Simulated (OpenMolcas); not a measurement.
**C3H9BO3 (trimethyl borate), step by step**

Aim: the energy (HF/ANO-RCC-VDZP), then the vertical excitations (CASSCF(10,10)/ANO-RCC-VDZP), then the vertical excitations (CASPT2(10,10)/ANO-RCC-VDZP) of C3H9BO3 (trimethyl borate). 

The results are computed with OpenMolcas 26.06.

### Step 1. Starting point

The species is C3H9BO3 (16 atoms), meant as a singlet with charge 0. As SMILES, `COB(OC)OC`. Geometry: relaxed at GFN2-xTB.

Bond lengths: C1–O2 1.412 Å, O2–B3 1.362 Å, B3–O4 1.363 Å, O4–C5 1.411 Å, B3–O6 1.365 Å, O6–C7 1.411 Å, C1–H8 1.093 Å, C1–H9 1.090 Å, C1–H10 1.091 Å, C5–H11 1.093 Å, C5–H12 1.091 Å, C5–H13 1.090 Å, C7–H14 1.090 Å, C7–H15 1.093 Å, C7–H16 1.091 Å. Some angles: C1–O2–B3 122.2°, O2–B3–O4 120.2°, O2–B3–O6 119.6°, O4–B3–O6 120.1°, B3–O4–C5 122.1°, B3–O6–C7 121.3°, O2–C1–H8 109.3°, O2–C1–H9 111.1°, O2–C1–H10 107.7°, O4–C5–H11 109.5°.

### Step 2. The energy at HF/ANO-RCC-VDZP (DKH2, RICD fitting) (run 1)

File step1.inp:

```
&GATEWAY
Coord
16
angstrom
C        1.346480      -1.977790      -0.372570
O        0.631180      -1.100660       0.470940
B       -0.007690       0.004620      -0.004280
O        0.055250       0.316530      -1.329610
C       -0.589630       1.451540      -1.865020
O       -0.701590       0.805860       0.856260
C       -0.753830       0.526330       2.238040
H        0.729200      -2.852630      -0.591490
H        1.619050      -1.487850      -1.307530
H        2.244390      -2.292270       0.161990
H       -1.567670       1.163870      -2.258700
H        0.032270       1.829440      -2.678170
H       -0.723680       2.222060      -1.105390
H       -1.563090       1.126220       2.654990
H        0.191020       0.798720       2.715230
H       -0.941660      -0.534000       2.415310
Basis = ANO-RCC-VDZP
Group = NoSym
RICD
&SEWARD
&SCF
PrOrbitals = 0
```

The run is started by

```bash
$ export MOLCAS_MEM=1860
$ pymolcas step1.inp > step1.log
```

Log:

```text
--- Start Module: gateway ---
[...]
--- Stop Module: gateway /rc=_RC_ALL_IS_WELL_ ---
[...]
--- Start Module: seward ---
[...]
      Basis functions          143
--- Stop Module: seward /rc=_RC_ALL_IS_WELL_ ---
[...]
--- Start Module: scf ---
[...]
       Convergence after  10 Iterations
[...]
::    Total SCF energy                               -368.5948395627
[...]
      Total spin, S                                     0.0000000000
[...]
      Total electronic charge=   56.000000
      Total            charge=   -0.000000
[...]
      Dipole Moment (debye):
      Origin of the operator (angstrom)=   -0.0026    0.0036   -0.0007
                   X=  2.4622E-02               Y= -1.3204E-02               Z= -3.0927E-02           Total=  4.1678E-02
      Quadrupole Moment (debye*angstrom):
[...]
--- Stop Module: scf /rc=_RC_ALL_IS_WELL_ ---
[...]
```

Run time: 17 s. Hardware: 1 thread of Arm Neoverse V1, shared host; peak memory 0.1 GiB.

### Step 3. The vertical excitations at CASSCF(10,10)/ANO-RCC-VDZP (DKH2, RICD fitting, 3 states averaged) (run 2)

File step2.inp:

```
&GATEWAY
  Coord
  16
  angstrom
  C        1.346480      -1.977790      -0.372570
  O        0.631180      -1.100660       0.470940
  B       -0.007690       0.004620      -0.004280
  O        0.055250       0.316530      -1.329610
  C       -0.589630       1.451540      -1.865020
  O       -0.701590       0.805860       0.856260
  C       -0.753830       0.526330       2.238040
  H        0.729200      -2.852630      -0.591490
  H        1.619050      -1.487850      -1.307530
  H        2.244390      -2.292270       0.161990
  H       -1.567670       1.163870      -2.258700
  H        0.032270       1.829440      -2.678170
  H       -0.723680       2.222060      -1.105390
  H       -1.563090       1.126220       2.654990
  H        0.191020       0.798720       2.715230
  H       -0.941660      -0.534000       2.415310
  Basis=ANO-RCC-VDZP
  Group=NoSym
  RICD

&SEWARD

&RASSCF
  FileOrb=$CurrDir/step1.ScfOrb
  Spin=1
  Nactel=10 0 0
  Inactive=23
  Ras2=10
  CIRoot=3 3 1
  OrbListing=Nothing
  OrbAppear=Compact
```

The run is started by

```bash
$ export MOLCAS_MEM=1860
$ pymolcas step2.inp > step2.log
```

Log:

```text
--- Start Module: gateway ---
[...]
--- Stop Module: gateway /rc=_RC_ALL_IS_WELL_ ---
[...]
--- Start Module: seward ---
[...]
      Basis functions          143
--- Stop Module: seward /rc=_RC_ALL_IS_WELL_ ---
[...]
--- Start Module: rasscf ---
[...]
      Number of active orbitals                 10
[...]
      Spin quantum number                      0.0
[...]
      Active orbitals                           10
[...]
      Number of CSFs                         19404
[...]
      Number of root(s) required                 3
[...]
      Convergence after 76 iterations
[...]
      printout of CI-coefficients larger than  0.05 for root  1
      energy=    -368.640757
      conf/sym  1111111111     Coeff  Weight
             1  2222200000  -0.98281 0.96591
             4  2222u00d00   0.05770 0.00333
            36  2222000020   0.05583 0.00312
            50  222ud00ud0   0.06454 0.00417
           221  2022200002   0.06777 0.00459
[...]
      Natural orbitals and occupation numbers for root  1
      sym 1:   1.999910   1.981317   1.999856   1.982955   1.977194   0.000112   0.000084   0.013044   0.026646   0.018881
      Natural orbitals and occupation numbers for root  2
      sym 1:   1.990227   1.979582   1.995419   1.883265   1.080759   0.919016   0.081052   0.010636   0.039632   0.020413
      Natural orbitals and occupation numbers for root  3
      sym 1:   1.989960   1.980747   1.993856   1.672094   1.293524   0.307494   0.692663   0.012775   0.037658   0.019228
      ************************************************************************************************************************
      *                                                    Final results                                                     *
[...]
::    RASSCF root number  1 Total energy:   -368.64075660
::    RASSCF root number  2 Total energy:   -368.34672458
::    RASSCF root number  3 Total energy:   -368.32642220
[...]
      Total electronic charge=   56.000000
      Total            charge=   -0.000000
[...]
      Dipole Moment (debye):
      Origin of the operator (angstrom)=   -0.0026    0.0036   -0.0007
                   X= -9.2953E-01               Y=  2.1915E+00               Z=  1.7434E+00           Total=  2.9506E+00
      Quadrupole Moment (debye*angstrom):
[...]
--- Stop Module: rasscf /rc=_RC_ALL_IS_WELL_ ---
[...]
```

Run time: 2.4 min. Hardware: 1 thread of Arm Neoverse V1, shared host; peak memory 0.1 GiB.

The roots found:

```
excited state  energy (eV)
            1        8.001
            2        8.553
```

### Step 4. The excited states at CASPT2(10,10)/ANO-RCC-VDZP (DKH2, RICD fitting, ipea shift 0.25 Eh, pt2 variant MS, 3 states averaged) (run 3)

File step3.inp:

```
* C3H9BO3 CASPT2

&GATEWAY
 Coord
 16
 angstrom
 C        1.346480      -1.977790      -0.372570
 O        0.631180      -1.100660       0.470940
 B       -0.007690       0.004620      -0.004280
 O        0.055250       0.316530      -1.329610
 C       -0.589630       1.451540      -1.865020
 O       -0.701590       0.805860       0.856260
 C       -0.753830       0.526330       2.238040
 H        0.729200      -2.852630      -0.591490
 H        1.619050      -1.487850      -1.307530
 H        2.244390      -2.292270       0.161990
 H       -1.567670       1.163870      -2.258700
 H        0.032270       1.829440      -2.678170
 H       -0.723680       2.222060      -1.105390
 H       -1.563090       1.126220       2.654990
 H        0.191020       0.798720       2.715230
 H       -0.941660      -0.534000       2.415310
 Basis
 ANO-RCC-VDZP
 Group
 NoSym
 RICD

&SEWARD

&RASSCF
 FileOrb
 $CurrDir/step2.RasOrb
 Spin
 1
 Nactel
 10 0 0
 Inactive
 23
 Ras2
 10
 CIRoot
 3 3 1
 OrbListing
 Nothing
 OrbAppear
 Compact

&CASPT2
 Multistate
 all
 Imaginary
 0.2

&RASSI
 NrOfJobIphs
 1 all
 IphNames
 JOBMIX
 EJob
```

The run is started by

```bash
$ export MOLCAS_MEM=1860
$ pymolcas step3.inp > step3.log
```

Log:

```text
[...]
      Basis functions          143
[...]
      Number of active orbitals                 10
[...]
      Spin quantum number                      0.0
[...]
      Active orbitals                           10
[...]
      Number of CSFs                         19404
[...]
      Number of root(s) required                 3
[...]
      Convergence after 11 iterations
[...]
      printout of CI-coefficients larger than  0.05 for root  1
      energy=    -368.640759
      conf/sym  1111111111     Coeff  Weight
             1  2222200000   0.98281 0.96592
             4  2222u00d00  -0.05770 0.00333
            36  2222000020  -0.05582 0.00312
            50  222ud00ud0  -0.06454 0.00417
           221  2022200002  -0.06777 0.00459
[...]
      Natural orbitals and occupation numbers for root  1
      sym 1:   1.999911   1.981317   1.999856   1.982956   1.977193   0.000112   0.000084   0.013044   0.026646   0.018881
      Natural orbitals and occupation numbers for root  2
      sym 1:   1.990229   1.979582   1.995416   1.883180   1.080835   0.918940   0.081128   0.010637   0.039640   0.020413
      Natural orbitals and occupation numbers for root  3
      sym 1:   1.989961   1.980746   1.993857   1.671868   1.293748   0.307732   0.692426   0.012776   0.037657   0.019229
      ************************************************************************************************************************
      *                                                    Final results                                                     *
[...]
::    RASSCF root number  1 Total energy:   -368.64075944
::    RASSCF root number  2 Total energy:   -368.34671997
[...]
      Total electronic charge=   56.000000
      Total            charge=   -0.000000
[...]
      Dipole Moment (debye):
      Origin of the operator (angstrom)=   -0.0026    0.0036   -0.0007
                   X= -9.2781E-01               Y=  2.1885E+00               Z=  1.7438E+00           Total=  2.9481E+00
      Quadrupole Moment (debye*angstrom):
[...]
::    MS-CASPT2 Root  3     Total energy:   -369.37077757
[...]
--- Start Module: rassi ---
[...]
::    RASSI State    1     Total energy:    -369.67413713766496
::    RASSI State    2     Total energy:    -369.38489416935010
::    RASSI State    3     Total energy:    -369.37077757383474
[...]
  SPIN-FREE ENERGIES:
  (Shifted by EMIN (a.u.) =       -369.6741371377)
 SF State       Relative EMIN(au)   Rel lowest level(eV)    D:o, cm**(-1)
     1             0.0000000000        0.0000000000              0.0000
     2             0.2892429683        7.8707021297          63481.4938
     3             0.3033595638        8.2548342628          66579.7284
[...]
```

It took 2.3 min on 1 thread of Arm Neoverse V1, shared host; peak memory 0.23 GiB.

The roots found:

```
excited state  energy (eV)  strength
            1        7.871    0.0009
            2        8.255    0.0102
```

### Step 5. Summary of results

| quantity | value |
| --- | --- |
| run 1, HF/ANO-RCC-VDZP: total energy | -368.59484 Eh |
| run 1, HF/ANO-RCC-VDZP: dipole moment | 0.04 D |
| run 1, HF/ANO-RCC-VDZP: HOMO energy | -12.07 eV |
| run 1, HF/ANO-RCC-VDZP: LUMO energy | 2.33 eV |
| run 1, HF/ANO-RCC-VDZP: HOMO–LUMO gap | 14.40 eV |
| run 2, CASSCF(10,10)/ANO-RCC-VDZP: energy of the lowest of 3 roots | -368.64076 Eh |
| run 2, CASSCF(10,10)/ANO-RCC-VDZP: dipole moment (CASSCF density) | 0.28 D |
| run 2, CASSCF(10,10)/ANO-RCC-VDZP: lowest excitation energy within this active space | 8.00 eV |
| run 3, CASPT2(10,10)/ANO-RCC-VDZP: energy of the lowest of 3 roots | -369.67414 Eh |
| run 3, CASPT2(10,10)/ANO-RCC-VDZP: dipole moment (CASSCF density) | 0.28 D |
| run 3, CASPT2(10,10)/ANO-RCC-VDZP: lowest excitation energy within this active space | 7.87 eV |

Mulliken charges (run 1, HF/ANO-RCC-VDZP) run from -0.52 on O6 to +0.70 on B3. The orbitals (run 2, CASSCF(10,10)/ANO-RCC-VDZP) are averaged over several states, so each root lies above its own optimum (it can stand above Hartree-Fock), and forces and dipoles share that bias. The basis has no diffuse functions, so Rydberg states are missing or pushed up, and the true lowest state may lie lower. The orbitals (run 3, CASPT2(10,10)/ANO-RCC-VDZP) are averaged over several states, so each root lies above its own optimum (it can stand above Hartree-Fock), and forces and dipoles share that bias. The brightest of the 2 transitions from the ground state lies at 8.25 eV (150 nm, f = 0.010); the lowest, at 7.87 eV, has f = 0.001.
